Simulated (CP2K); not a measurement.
# C2H6CuN (SMILES C[N](C)[Cu]) at GFN2-xTB

What is the vertical ionisation energy of C2H6CuN at GFN2-xTB? 

Program for the calculation: CP2K 2026.2.

4 further runs of the same task are left out: 1 that didn't finish, 3 set aside as unsound or not needed.

### Step 1. The structure to begin with

C2H6CuN has 10 atoms, charge 0, and is taken as a singlet. SMILES: `C[N](C)[Cu]`. Geometry: relaxed at PBE0-D4/def2-TZVP.

Bond lengths: C1–N2 1.441 Å, N2–C3 1.441 Å, N2–Cu4 1.838 Å, C1–H5 1.093 Å, C1–H6 1.105 Å, C1–H7 1.104 Å, C3–H8 1.093 Å, C3–H9 1.105 Å, C3–H10 1.104 Å. Some angles: C1–N2–C3 110.5°, C1–N2–Cu4 116.0°, C3–N2–Cu4 116.0°, N2–C1–H5 111.1°, N2–C1–H6 114.8°, N2–C1–H7 109.3°, N2–C3–H8 111.1°, N2–C3–H9 114.8°, N2–C3–H10 109.3°, H5–C1–H6 107.9°.

### Step 2. Energy and forces at GFN2-xTB

molecule.inp reads:

```
&GLOBAL
  PROJECT molecule
  RUN_TYPE ENERGY_FORCE
  PRINT_LEVEL MEDIUM
&END

&FORCE_EVAL
  METHOD QUICKSTEP
  &DFT
    CHARGE 0
    MULTIPLICITY 1
    ! Quickstep
    &QS
      METHOD XTB
      EPS_DEFAULT 1.0E-10
      &XTB
        GFN_TYPE TBLITE
        &TBLITE
          METHOD GFN2
        &END
        CHECK_ATOMIC_CHARGES F
      &END
    &END
    ! cluster boundary conditions
    &POISSON
      PERIODIC NONE
      POISSON_SOLVER ANALYTIC
    &END
    &SCF
      SCF_GUESS ATOMIC
      EPS_SCF 1.0E-07
      MAX_SCF 150
      ADDED_MOS 4
      &DIAGONALIZATION
        ALGORITHM STANDARD
      &END
      &MIXING
        METHOD DIRECT_P_MIXING
        ALPHA 0.4
      &END
      &SMEAR ON
        METHOD FERMI_DIRAC
        ELECTRONIC_TEMPERATURE [K] 300
      &END
    &END
    &PRINT
      &MOMENTS
        PERIODIC F
        REFERENCE COM
        MAX_MOMENT 1
      &END
      &MO ON
        ENERGIES T
        OCCUPATION_NUMBERS T
        NDIGITS 6
        &EACH
          QS_SCF 0
        &END
        ADD_LAST NUMERIC
      &END
      &HIRSHFELD OFF
      &END
    &END
  &END
  ! atoms, cell and kinds
  &SUBSYS
    &CELL
      ABC [angstrom] 19.7 19.6 18.9
      PERIODIC NONE
    &END
    &COORD
      SCALED T
      C    0.50186548   0.56032398   0.46269841
      N    0.49402792   0.48789541   0.47304233
      C    0.54135787   0.46359439   0.52544974
      Cu   0.40637310   0.45684949   0.48150794
      H    0.46707360   0.57907398   0.42207937
      H    0.49433249   0.59151786   0.51075132
      H    0.55393147   0.57104847   0.44422751
      H    0.53672335   0.40848214   0.53274603
      H    0.53660660   0.48797194   0.57792063
      H    0.59362690   0.47381378   0.50730159
    &END
  &END
  ! extra output
  &PRINT
    &FORCES ON
    &END
  &END
&END
```

The run is started by

```sh
$ OMP_NUM_THREADS=1 cp2k.psmp -i molecule.inp -o molecule.out
```

The program printed:

```text
CP2K| version string:                                       CP2K version 2026.2
[...]
 GLOBAL| Method name                                                        CP2K
[...]
 GLOBAL| Run type                                                   ENERGY_FORCE
[...]
                             - Atoms:                                         10
[...]
                             - Spherical basis functions:                     27
[...]
 Number of electrons:                                                         30
[...]
  *** SCF run converged in    20 steps ***
[...]
  Fermi energy:                                                -0.25426084723610
[...]
 TB_DIPOLE| Moment [Debye]         -1.40456263      -0.44936839       0.20316587
 TB_DIPOLE| Derivative [a.u.]       0.00000000       0.00000000       0.00000000
[...]
 ENERGY| Total FORCE_EVAL ( QS ) energy [hartree]            -14.080551953997071
 FORCES| Atomic forces [hartree/bohr]
 FORCES|   Atom     x               y               z               |f|
 FORCES|      1  1.01378189E-02  1.20408908E-02 -7.78607731E-03   1.75607922E-02
 FORCES|      2 -1.85137264E-02 -1.72048732E-03  9.38354595E-03   2.08271236E-02
 FORCES|      3  1.68407593E-02 -4.32978082E-03  2.41664809E-03   1.75555793E-02
 FORCES|      4 -2.43671792E-03 -3.43955430E-03 -3.89981637E-03   5.74253391E-03
 FORCES|      5  8.73288173E-04 -2.09055063E-03  1.46503913E-03   2.69803147E-03
 FORCES|      6 -1.23610117E-03 -3.33144156E-03  7.60818712E-04   3.63390893E-03
 FORCES|      7 -6.73750799E-04 -6.98000116E-04  7.26832879E-04   1.21220062E-03
 FORCES|      8 -9.02795155E-04  2.22014593E-03 -1.23244434E-03   2.69499649E-03
 FORCES|      9 -2.97085662E-03  9.14407491E-04 -1.85956814E-03   3.62217114E-03
 FORCES|     10 -1.11791831E-03  4.34370563E-04  2.50213901E-05   1.19960210E-03
 FORCES| Sum    -7.58941521E-17  1.69569220E-16 -2.40049137E-17
 FORCES| Total atomic force                                       1.87322926E-16
[...]
```

It took 0.22 s on 1 thread of Arm Neoverse V2, shared host.

### Step 3. The doublet cation

mol.inp reads:

```
&GLOBAL
  PROJECT_NAME mol
  RUN_TYPE ENERGY_FORCE
  PRINT_LEVEL MEDIUM
&END GLOBAL

&FORCE_EVAL
  METHOD QS
  &DFT
    CHARGE 1
    MULTIPLICITY 2
    UNRESTRICTED_KOHN_SHAM T
    &QS
      METHOD XTB
      EPS_DEFAULT 1.0E-10
      &XTB
        GFN_TYPE TBLITE
        &TBLITE
          METHOD GFN2
        &END TBLITE
        CHECK_ATOMIC_CHARGES F
      &END XTB
    &END QS
    &POISSON
      PERIODIC NONE
      POISSON_SOLVER ANALYTIC
    &END POISSON
    &SCF
      SCF_GUESS ATOMIC
      EPS_SCF 1.0E-07
      MAX_SCF 150
      ADDED_MOS 4
      &DIAGONALIZATION
        ALGORITHM STANDARD
      &END DIAGONALIZATION
      &MIXING
        METHOD DIRECT_P_MIXING
        ALPHA 0.4
      &END MIXING
      &SMEAR ON
        METHOD FERMI_DIRAC
        ELECTRONIC_TEMPERATURE [K] 300
      &END SMEAR
    &END SCF
    ! extra output
    &PRINT
      &MOMENTS
        PERIODIC F
        REFERENCE COM
        MAX_MOMENT 1
      &END MOMENTS
      &MO ON
        ENERGIES T
        OCCUPATION_NUMBERS T
        NDIGITS 6
        &EACH
          QS_SCF 0
        &END EACH
        ADD_LAST NUMERIC
      &END MO
      &HIRSHFELD OFF
      &END HIRSHFELD
    &END PRINT
  &END DFT
  &SUBSYS
    ! box in angstrom
    &CELL
      ABC 19.7 19.6 18.9
      PERIODIC NONE
    &END CELL
    &COORD
      SCALED T
      C    0.50186548   0.56032398   0.46269841
      N    0.49402792   0.48789541   0.47304233
      C    0.54135787   0.46359439   0.52544974
      Cu   0.40637310   0.45684949   0.48150794
      H    0.46707360   0.57907398   0.42207937
      H    0.49433249   0.59151786   0.51075132
      H    0.55393147   0.57104847   0.44422751
      H    0.53672335   0.40848214   0.53274603
      H    0.53660660   0.48797194   0.57792063
      H    0.59362690   0.47381378   0.50730159
    &END COORD
  &END SUBSYS
  ! extra output
  &PRINT
    &FORCES ON
    &END FORCES
  &END PRINT
&END FORCE_EVAL
```

The run is started by

```sh
$ OMP_NUM_THREADS=1 cp2k.psmp mol.inp > mol.out
```

The program printed:

```text
CP2K| version string:                                       CP2K version 2026.2
[...]
 GLOBAL| Method name                                                        CP2K
[...]
 GLOBAL| Run type                                                   ENERGY_FORCE
[...]
                             - Atoms:                                         10
[...]
                             - Spherical basis functions:                     27
[...]
 Number of electrons:                                                         15
[...]
  *** SCF run converged in    20 steps ***
[...]
  Fermi energy:                                                -0.57870938115938
[...]
 TB_DIPOLE| Moment [Debye]          2.77447810       1.73927595       0.96020345
 TB_DIPOLE| Derivative [a.u.]       0.00000000       0.00000000       0.00000000
[...]
 ENERGY| Total FORCE_EVAL ( QS ) energy [hartree]            -13.632257642117382
 FORCES| Atomic forces [hartree/bohr]
 FORCES|   Atom     x               y               z               |f|
 FORCES|      1  1.46667861E-03 -1.42085152E-03 -1.41069506E-02   1.42539826E-02
 FORCES|      2  1.63461864E-02  2.52413576E-02  2.96163114E-02   4.22072250E-02
 FORCES|      3  5.03914260E-03 -1.01620746E-02 -8.67610520E-03   1.42805994E-02
 FORCES|      4 -1.68599073E-02 -9.35895735E-03 -3.90104696E-03   1.96739606E-02
 FORCES|      5  3.44251807E-04 -2.19290525E-03  8.44495297E-04   2.37497685E-03
 FORCES|      6  2.25488254E-03 -7.40905772E-03 -1.12970858E-03   7.82654924E-03
 FORCES|      7 -2.59039589E-03  1.05013787E-04  3.39492314E-03   4.27161350E-03
 FORCES|      8 -1.16672497E-03  1.47316564E-03 -1.44957819E-03   2.37333965E-03
 FORCES|      9 -1.75783663E-03  2.38611157E-03 -7.22020681E-03   7.80480009E-03
 FORCES|     10 -3.07627709E-03  1.33819783E-03  2.62786648E-03   4.26144769E-03
 FORCES| Sum     6.54858112E-17  1.44849410E-16 -1.97758476E-16
 FORCES| Total atomic force                                       2.53728512E-16
[...]
```

Run time: 0.26 s. Hardware: 1 thread of Arm Neoverse V2, shared host.

### Step 4. Summary of results

At GFN2-xTB:

| quantity | value |
| --- | --- |
| singlet C2H6CuN: total energy | -14.08055 Eh |
| singlet C2H6CuN: dipole moment (from atomic charges alone) | 1.49 D |
| singlet C2H6CuN: HOMO energy | -8.54 eV |
| singlet C2H6CuN: LUMO energy | -6.02 eV |
| singlet C2H6CuN: HOMO–LUMO gap | 2.51 eV |
| singlet C2H6CuN: largest force on an atom | 1.071 eV/Å |
| doublet cation: total energy | -13.63226 Eh |
| doublet cation: HOMO energy (highest over α and β) | -16.03 eV |
| doublet cation: LUMO energy (lowest over α and β) | -15.47 eV |
| doublet cation: largest force on an atom | 2.170 eV/Å |
| vertical ionisation energy (to the doublet cation) | 12.199 eV |

Removing an electron at fixed nuclei costs 12.20 eV (1177 kJ/mol). The largest force (singlet C2H6CuN) is 1.07 eV/Å: the shape isn't a stationary point for this species at this level. No empirical shift is applied, and without it xTB methods put this difference several eV too high. The dipole (singlet C2H6CuN) comes from point charges on the atoms alone, without atomic dipoles, so it is partial.
